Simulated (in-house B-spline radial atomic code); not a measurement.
# Db⁺: ionisation energy by several methods

An exercise on one series of results from a longer session: the logs are not shown, and one member is left open.

Program: in-house B-spline radial atomic code version 1. Level of theory: non-relativistic, several functionals, spin-polarised; spherical all-electron atom at the radial basis limit. These are calculated values, not measurements, unless marked.

## What is computed

- element: dubnium (Z = 105)
- charge: +1
- electrons: 104
- configuration: [Rn] 5f14 6d2 7s2
- nucleus: point

Outer shells as boxes (Hund's rule):

[Rn] 5f14 6d2 7s2
```
[Rn] core
5f [↑↓][↑↓][↑↓][↑↓][↑↓][↑↓][↑↓]
6d [↑ ][↑ ][  ][  ][  ]
7s [↑↓]
```

Where spins are not typed, each open shell is filled with up spins first.

Set-up of the first run:

Input settings:

```ini
Z = 105
electrons = 104.0
configuration = [Rn] 5f14 6d2 7s2
hamiltonian = nr
method = am05
spin_polarised = True
```

Among the steps run: AM05; PBE; RPBE; TPSS; PBEsol; BLYP.

One of the session's tables, all rows but one given; the rest of the session is left out.

| method | ΔSCF (eV) |
| --- | --- |
| AM05 | 12.849 |
| PBE | 12.928 |
| RPBE | 12.855 |
| PBEsol | 12.891 |
| BLYP | 13.086 |
| TPSS | ? |

Estimate the missing values for TPSS.

As computed: ΔSCF (eV): 12.733. In the column «ΔSCF (eV)» it is the lowest.

Members of this set that are not shown: 12 used exact exchange with fractional occupations of an open shell, which is unsound here.

Limits of these values: Meta-GGA runs start from a PBE run whose iterations are not counted. These runs leave out relativity, which matters at this nuclear charge.

Time and hardware: 6 timed runs behind this took 0.34 to 0.54 s of wall time each (median 0.43 s), on one thread (processor not recorded).
